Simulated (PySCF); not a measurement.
# Cr2(OH)6: magnetic exchange

What do calculations give for the magnetic exchange of Cr2(OH)6?

Programs: PySCF 2.14.0, with routines of our own; each step states its level. All values are computed. Atoms count from 0.

### Step 1. The starting structure

14 atoms, charge 0, high-spin multiplicity 7; geometry from: GFN2-xTB.

The system (coupled pair): Cr2(OH)6. The spin sites are atom 0 (3 unpaired) and atom 4 (3 unpaired).

### Step 2. Magnetic exchange: PBE0/def2-SVP H:def2-SV(P)

Job settings and geometry (Å):

```
{"job": {"kind": "bs", "xc": "PBE0", "basis": {"default": "def2-SVP", "H": "def2-SV(P)"}, "grid": 1, "rks": false}, "charge": 0, "high_spin_multiplicity": 7, "spin_sites": [[[0], 3], [[4], 3]]}
Cr     0.446970     1.244990     0.426630
O      2.033760     2.008350     0.143210
O      0.022070     1.997600     1.980650
O     -1.348650     0.236960     0.483340
Cr    -0.410510    -1.286800    -0.497780
O      0.543800    -2.404430    -1.510830
O     -1.453150    -2.465360     0.335630
O      0.475230     0.292450    -1.277710
H      2.368580     2.777670    -0.319790
H     -0.350220     2.836650     2.257930
H     -1.661800     0.039390     1.371050
H      1.270410    -2.998430    -1.315340
H     -2.274060    -2.899730     0.095310
H      0.337570     0.620700    -2.172300
```

With the program's defaults for keys left out, this is: PBE0/def2-SVP H:def2-SV(P) high-spin and broken-symmetry single points, gas phase.

On the command line:

```
> OMP_NUM_THREADS=1 python exch_run.py task.json out
```

This one command runs all jobs of the session in turn.

Output, cut to the lines that bear on the results:

```text
high-spin state, multiplicity 7
final grid: 60816 points
cycle   1  E = -2541.7810311646  dE =  3.446e-01  |g| = 1.202e+00  |ddm| = 3.477e+00
cycle   2  E = -2520.0058783821  dE =  2.178e+01  |g| = 5.423e+00  |ddm| = 4.489e+00
cycle   3  E = -2541.7580235018  dE = -2.175e+01  |g| = 1.103e+00  |ddm| = 4.324e+00
cycle   4  E = -2540.5853715114  dE =  1.173e+00  |g| = 1.825e+00  |ddm| = 2.295e+00
cycle   5  E = -2542.2881030221  dE = -1.703e+00  |g| = 5.645e-01  |ddm| = 1.618e+00
cycle   6  E = -2542.3516638863  dE = -6.356e-02  |g| = 4.174e-01  |ddm| = 5.345e-01
cycle   7  E = -2542.4430624317  dE = -9.140e-02  |g| = 1.115e-01  |ddm| = 3.744e-01
cycle   8  E = -2542.4526921784  dE = -9.630e-03  |g| = 5.097e-02  |ddm| = 2.082e-01
cycle   9  E = -2542.4538395158  dE = -1.147e-03  |g| = 3.264e-02  |ddm| = 5.980e-02
cycle  10  E = -2542.4548905222  dE = -1.051e-03  |g| = 9.655e-03  |ddm| = 6.911e-02
[... 5 cycles left out ...]
cycle  16  E = -2542.4555908206  dE = -8.665e-06  |g| = 1.405e-03  |ddm| = 8.593e-03
cycle  17  E = -2542.4556005030  dE = -9.682e-06  |g| = 7.822e-04  |ddm| = 1.389e-02
cycle  18  E = -2542.4556022746  dE = -1.772e-06  |g| = 5.217e-04  |ddm| = 4.044e-03
cycle  19  E = -2542.4556032714  dE = -9.968e-07  |g| = 3.709e-04  |ddm| = 3.661e-03
cycle  20  E = -2542.4556035846  dE = -3.132e-07  |g| = 2.478e-04  |ddm| = 1.685e-03
cycle  21  E = -2542.4556039206  dE = -3.360e-07  |g| = 1.557e-04  |ddm| = 2.188e-03
cycle  22  E = -2542.4556040246  dE = -1.041e-07  |g| = 1.336e-04  |ddm| = 1.242e-03
cycle  23  E = -2542.4556040813  dE = -5.664e-08  |g| = 4.887e-05  |ddm| = 9.162e-04
cycle  24  E = -2542.4556040961  dE = -1.485e-08  |g| = 4.094e-05  |ddm| = 4.732e-04
cycle  25  E = -2542.4556041001  dE = -3.939e-09  |g| = 2.644e-05  |ddm| = 2.428e-04
converged SCF energy = -2542.4556041001

broken-symmetry state, M_S = 0, start: spins of the second site flipped
final grid: 60816 points
cycle   1  E = -2542.4548795079  dE = -1.151e-02  |g| = 4.472e-02  |ddm| = 2.122e-01
cycle   2  E = -2542.4515866101  dE =  3.293e-03  |g| = 1.117e-01  |ddm| = 1.222e-01
cycle   3  E = -2542.4574412597  dE = -5.855e-03  |g| = 1.406e-02  |ddm| = 8.491e-02
cycle   4  E = -2542.4580721857  dE = -6.309e-04  |g| = 6.705e-03  |ddm| = 5.714e-02
cycle   5  E = -2542.4581470107  dE = -7.483e-05  |g| = 6.065e-03  |ddm| = 2.021e-02
cycle   6  E = -2542.4581756868  dE = -2.868e-05  |g| = 2.761e-03  |ddm| = 1.038e-02
cycle   7  E = -2542.4581821848  dE = -6.498e-06  |g| = 1.127e-03  |ddm| = 5.113e-03
cycle   8  E = -2542.4581834867  dE = -1.302e-06  |g| = 7.732e-04  |ddm| = 2.388e-03
cycle   9  E = -2542.4581843184  dE = -8.316e-07  |g| = 4.775e-04  |ddm| = 2.164e-03
cycle  10  E = -2542.4581845647  dE = -2.464e-07  |g| = 2.765e-04  |ddm| = 8.281e-04
cycle  11  E = -2542.4581848455  dE = -2.807e-07  |g| = 2.167e-04  |ddm| = 1.288e-03
cycle  12  E = -2542.4581850835  dE = -2.380e-07  |g| = 1.491e-04  |ddm| = 1.458e-03
cycle  13  E = -2542.4581852530  dE = -1.695e-07  |g| = 1.436e-04  |ddm| = 1.583e-03
cycle  14  E = -2542.4581853299  dE = -7.690e-08  |g| = 5.366e-05  |ddm| = 1.298e-03
cycle  15  E = -2542.4581853362  dE = -6.315e-09  |g| = 6.862e-05  |ddm| = 2.162e-04
converged SCF energy = -2542.4581853362

<S^2> high spin = 12.1194, broken symmetry = 3.0954
E(HS) - E(BS) = 566.52 cm-1
J_noodleman = -62.95 cm-1
J_unprojected = -47.21 cm-1
J_yamaguchi = -62.78 cm-1
```

Wall time 43 s (1 thread of Arm Neoverse V1, shared host); peak memory 0.62 GiB.

In short:

```csv
quantity,value
J (Yamaguchi),-63 cm⁻¹
"low less high spin, projected",-2.2 kcal/mol
```

Mulliken spin populations of the high-spin state:

Cr0 3.19; O1 -0.08; O2 -0.09; O3 -0.03; Cr4 3.20; O5 -0.09; O6 -0.09; O7 -0.06; H8 0.01; H9 0.01; H10 0.00; H11 0.01; H12 0.01; H13 0.01

### Step 3. Magnetic exchange: CASSCF and SC-NEVPT2/def2-SVP H:def2-SV(P) (6,6)

Settings changed since step 2:

```diff
@@ -1,2 +1,2 @@
-{"job": {"kind": "bs", "xc": "PBE0", "basis": {"default": "def2-SVP", "H": "def2-SV(P)"}, "grid": 1, "rks": false}, "charge": 0, "high_spin_multiplicity": 7, "spin_sites": [[[0], 3], [[4], 3]]}
+{"job": {"kind": "cas", "xc": "PBE0", "basis": {"default": "def2-SVP", "H": "def2-SV(P)"}, "grid": 1, "active": "magnetic", "zfs": false, "npt": 3}, "charge": 0, "high_spin_multiplicity": 7, "spin_sites": [[[0], 3], [[4], 3]]}
 Cr     0.446970     1.244990     0.426630
```

Level: CASSCF and SC-NEVPT2/def2-SVP H:def2-SV(P) spin states, gas phase.

Output:

```text
start orbitals: natural orbitals of the high-spin PBE0 determinant (converged)
active space: 6 electrons in 6 orbitals, 48 closed; orbitals optimised for multiplicities 7 5 3 1
macro   0  E = -2538.5302638732  dE =  0.000e+00  |g| = 1.067e+00
macro   1  E = -2538.6308840300  dE = -1.006e-01  |g| = 5.526e-01
macro   2  E = -2538.6592959981  dE = -2.841e-02  |g| = 3.019e-01
macro   3  E = -2538.6630331988  dE = -3.737e-03  |g| = 8.363e-02
macro   4  E = -2538.6638571863  dE = -8.240e-04  |g| = 4.215e-02
macro   5  E = -2538.6644185497  dE = -5.614e-04  |g| = 4.383e-02
macro   6  E = -2538.6653277120  dE = -9.092e-04  |g| = 4.921e-02
macro   7  E = -2538.6663667413  dE = -1.039e-03  |g| = 5.527e-02
macro   8  E = -2538.6673818993  dE = -1.015e-03  |g| = 4.898e-02
macro   9  E = -2538.6680250211  dE = -6.431e-04  |g| = 3.008e-02
macro  10  E = -2538.6683697127  dE = -3.447e-04  |g| = 2.089e-02
macro  11  E = -2538.6685616140  dE = -1.919e-04  |g| = 2.004e-02
...
macro  58  E = -2538.6693015963  dE = -3.084e-07  |g| = 6.145e-04
macro  59  E = -2538.6693017104  dE = -1.142e-07  |g| = 5.825e-04
macro  60  E = -2538.6693019451  dE = -2.347e-07  |g| = 6.651e-04
macro  61  E = -2538.6693021284  dE = -1.833e-07  |g| = 5.270e-04
macro  62  E = -2538.6693022313  dE = -1.029e-07  |g| = 3.622e-04
macro  63  E = -2538.6693023276  dE = -9.634e-08  |g| = 3.794e-04
macro  64  E = -2538.6693024372  dE = -1.096e-07  |g| = 4.962e-04
macro  65  E = -2538.6693025654  dE = -1.282e-07  |g| = 5.313e-04
macro  66  E = -2538.6693026639  dE = -9.850e-08  |g| = 3.709e-04
macro  67  E = -2538.6693027147  dE = -5.072e-08  |g| = 2.297e-04
CASSCF converged, mean energy = -2538.6693027147
2S+1 = 7  root 0  E(CAS) = -2538.66880162  E(NEVPT2) = -2540.31935505  occupations 1.000 1.000 1.000 1.000 1.000 1.000
2S+1 = 5  root 0  E(CAS) = -2538.66923611  E(NEVPT2) = -2540.32004962  occupations 1.040 1.004 1.001 0.999 0.996 0.960
2S+1 = 3  root 0  E(CAS) = -2538.66951743  E(NEVPT2) = -2540.32051108  occupations 1.066 1.006 1.001 0.999 0.994 0.934
2S+1 = 1  root 0  E(CAS) = -2538.66965569  occupations 1.078 1.008 1.002 0.998 0.992 0.922
```

It took 30 s on 1 thread of Arm Neoverse V1, shared host; peak memory 0.58 GiB.

In short:

```csv
quantity,value
J (CASSCF),-16 cm⁻¹
J (NEVPT2),-25 cm⁻¹
diradical index y0,1.00
```

### Step 4. Magnetic exchange: HF/def2-SVP H:def2-SV(P)

Settings changed since step 3:

```diff
@@ -1,2 +1,2 @@
-{"job": {"kind": "cas", "xc": "PBE0", "basis": {"default": "def2-SVP", "H": "def2-SV(P)"}, "grid": 1, "active": "magnetic", "zfs": false, "npt": 3}, "charge": 0, "high_spin_multiplicity": 7, "spin_sites": [[[0], 3], [[4], 3]]}
+{"job": {"kind": "bs", "xc": "HF", "basis": {"default": "def2-SVP", "H": "def2-SV(P)"}, "grid": 1, "rks": false}, "charge": 0, "high_spin_multiplicity": 7, "spin_sites": [[[0], 3], [[4], 3]]}
 Cr     0.446970     1.244990     0.426630
```

Method: HF/def2-SVP H:def2-SV(P) high-spin and broken-symmetry single points, gas phase.

Output:

```text
high-spin state, multiplicity 7
final grid: 60816 points
cycle   1  E = -2538.6465112365  dE = -9.719e-02  |g| = 2.162e-01  |ddm| = 5.161e-01
cycle   2  E = -2538.6640755480  dE = -1.756e-02  |g| = 1.327e-01  |ddm| = 3.178e-01
cycle   3  E = -2538.6740414543  dE = -9.966e-03  |g| = 4.563e-02  |ddm| = 1.368e-01
cycle   4  E = -2538.6762216975  dE = -2.180e-03  |g| = 1.841e-02  |ddm| = 6.900e-02
cycle   5  E = -2538.6769218858  dE = -7.002e-04  |g| = 1.286e-02  |ddm| = 3.790e-02
cycle   6  E = -2538.6775342067  dE = -6.123e-04  |g| = 1.136e-02  |ddm| = 3.749e-02
cycle   7  E = -2538.6780576319  dE = -5.234e-04  |g| = 1.038e-02  |ddm| = 3.559e-02
cycle   8  E = -2538.6789747295  dE = -9.171e-04  |g| = 9.125e-03  |ddm| = 7.119e-02
cycle   9  E = -2538.6796745935  dE = -6.999e-04  |g| = 8.264e-03  |ddm| = 6.031e-02
cycle  10  E = -2538.6806979827  dE = -1.023e-03  |g| = 6.938e-03  |ddm| = 1.026e-01
[... 15 cycles left out ...]
cycle  26  E = -2538.6826953535  dE = -1.085e-05  |g| = 5.943e-04  |ddm| = 1.463e-02
cycle  27  E = -2538.6827032039  dE = -7.850e-06  |g| = 5.494e-04  |ddm| = 1.196e-02
cycle  28  E = -2538.6827089915  dE = -5.788e-06  |g| = 5.158e-04  |ddm| = 9.213e-03
cycle  29  E = -2538.6827134349  dE = -4.443e-06  |g| = 4.878e-04  |ddm| = 7.336e-03
cycle  30  E = -2538.6827173292  dE = -3.894e-06  |g| = 4.637e-04  |ddm| = 6.737e-03
cycle  31  E = -2538.6827240317  dE = -6.703e-06  |g| = 4.170e-04  |ddm| = 1.233e-02
cycle  32  E = -2538.6827317834  dE = -7.752e-06  |g| = 3.544e-04  |ddm| = 1.686e-02
cycle  33  E = -2538.6827375852  dE = -5.802e-06  |g| = 2.943e-04  |ddm| = 1.626e-02
cycle  34  E = -2538.6827408458  dE = -3.261e-06  |g| = 2.480e-04  |ddm| = 1.210e-02
cycle  35  E = -2538.6827429860  dE = -2.140e-06  |g| = 2.084e-04  |ddm| = 1.058e-02
SCF not converged, last energy = -2538.6827429860
restart with level shift 0.3
final grid: 60816 points
cycle   1  E = -2538.6431096329  dE = -9.379e-02  |g| = 1.735e-01  |ddm| = 3.988e-01
cycle   2  E = -2538.6649824865  dE = -2.187e-02  |g| = 7.356e-02  |ddm| = 2.007e-01
cycle   3  E = -2538.6719275114  dE = -6.945e-03  |g| = 4.923e-02  |ddm| = 9.482e-02
cycle   4  E = -2538.6752229654  dE = -3.295e-03  |g| = 2.146e-02  |ddm| = 7.953e-02
cycle   5  E = -2538.6762466005  dE = -1.024e-03  |g| = 1.511e-02  |ddm| = 4.242e-02
cycle   6  E = -2538.6769480548  dE = -7.015e-04  |g| = 1.233e-02  |ddm| = 3.581e-02
cycle   7  E = -2538.6777234035  dE = -7.753e-04  |g| = 1.047e-02  |ddm| = 4.593e-02
cycle   8  E = -2538.6783122508  dE = -5.888e-04  |g| = 9.447e-03  |ddm| = 4.032e-02
cycle   9  E = -2538.6789451939  dE = -6.329e-04  |g| = 8.612e-03  |ddm| = 4.865e-02
cycle  10  E = -2538.6795387024  dE = -5.935e-04  |g| = 7.945e-03  |ddm| = 5.051e-02
...
cycle  60  E = -2538.6827462689  dE = -1.761e-07  |g| = 1.237e-04  |ddm| = 1.564e-03
cycle  61  E = -2538.6827463440  dE = -7.512e-08  |g| = 1.001e-04  |ddm| = 8.246e-04
cycle  62  E = -2538.6827464712  dE = -1.272e-07  |g| = 1.054e-04  |ddm| = 1.259e-03
cycle  63  E = -2538.6827465582  dE = -8.696e-08  |g| = 9.389e-05  |ddm| = 9.049e-04
cycle  64  E = -2538.6827466960  dE = -1.378e-07  |g| = 1.034e-04  |ddm| = 1.387e-03
cycle  65  E = -2538.6827467217  dE = -2.571e-08  |g| = 7.495e-05  |ddm| = 3.248e-04
cycle  66  E = -2538.6827468151  dE = -9.341e-08  |g| = 8.014e-05  |ddm| = 9.642e-04
cycle  67  E = -2538.6827468984  dE = -8.329e-08  |g| = 8.487e-05  |ddm| = 1.095e-03
cycle  68  E = -2538.6827469601  dE = -6.174e-08  |g| = 7.620e-05  |ddm| = 8.666e-04
cycle  69  E = -2538.6827471351  dE = -1.749e-07  |g| = 2.000e-04  |ddm| = 3.271e-03
cycle  70  E = -2538.6827471922  dE = -5.713e-08  |g| = 8.564e-05  |ddm| = 9.403e-04
SCF not converged, last energy = -2538.6827471922

broken-symmetry state, M_S = 0, start: spins of the second site flipped
final grid: 60816 points
cycle   1  E = -2538.6804616248  dE = -1.246e-02  |g| = 3.863e-02  |ddm| = 1.225e-01
cycle   2  E = -2538.6822383198  dE = -1.777e-03  |g| = 1.956e-02  |ddm| = 5.087e-02
cycle   3  E = -2538.6831100278  dE = -8.717e-04  |g| = 1.183e-02  |ddm| = 4.214e-02
cycle   4  E = -2538.6835499902  dE = -4.400e-04  |g| = 6.130e-03  |ddm| = 4.042e-02
cycle   5  E = -2538.6836312692  dE = -8.128e-05  |g| = 3.369e-03  |ddm| = 1.615e-02
cycle   6  E = -2538.6836644042  dE = -3.313e-05  |g| = 1.356e-03  |ddm| = 1.230e-02
cycle   7  E = -2538.6836695206  dE = -5.116e-06  |g| = 7.351e-04  |ddm| = 4.076e-03
cycle   8  E = -2538.6836714755  dE = -1.955e-06  |g| = 3.907e-04  |ddm| = 2.969e-03
cycle   9  E = -2538.6836719455  dE = -4.701e-07  |g| = 3.076e-04  |ddm| = 1.065e-03
cycle  10  E = -2538.6836722444  dE = -2.988e-07  |g| = 2.580e-04  |ddm| = 8.244e-04
[... 9 cycles left out ...]
cycle  20  E = -2538.6836765016  dE = -1.098e-07  |g| = 6.646e-05  |ddm| = 1.716e-03
cycle  21  E = -2538.6836765601  dE = -5.851e-08  |g| = 6.047e-05  |ddm| = 9.674e-04
cycle  22  E = -2538.6836765974  dE = -3.732e-08  |g| = 5.648e-05  |ddm| = 5.906e-04
cycle  23  E = -2538.6836766414  dE = -4.404e-08  |g| = 5.178e-05  |ddm| = 6.946e-04
cycle  24  E = -2538.6836766854  dE = -4.392e-08  |g| = 4.627e-05  |ddm| = 7.130e-04
cycle  25  E = -2538.6836767360  dE = -5.064e-08  |g| = 3.990e-05  |ddm| = 9.714e-04
cycle  26  E = -2538.6836767697  dE = -3.371e-08  |g| = 3.408e-05  |ddm| = 8.054e-04
cycle  27  E = -2538.6836767868  dE = -1.710e-08  |g| = 3.111e-05  |ddm| = 4.985e-04
cycle  28  E = -2538.6836767968  dE = -1.003e-08  |g| = 2.921e-05  |ddm| = 3.121e-04
cycle  29  E = -2538.6836768044  dE = -7.515e-09  |g| = 2.781e-05  |ddm| = 2.339e-04
converged SCF energy = -2538.6836768044

<S^2> high spin = 12.0622, broken symmetry = 3.0612
E(HS) - E(BS) = 204.03 cm-1
J_noodleman = -22.67 cm-1
J_unprojected = -17.00 cm-1
J_yamaguchi = -22.67 cm-1
```

Run time: 69 s. Hardware: 1 thread of Arm Neoverse V1, shared host; peak memory 0.58 GiB.

Diagnosis: the SCF of the high-spin state did not converge, so J is no result here.

(Part 1 of 2 ends here.)
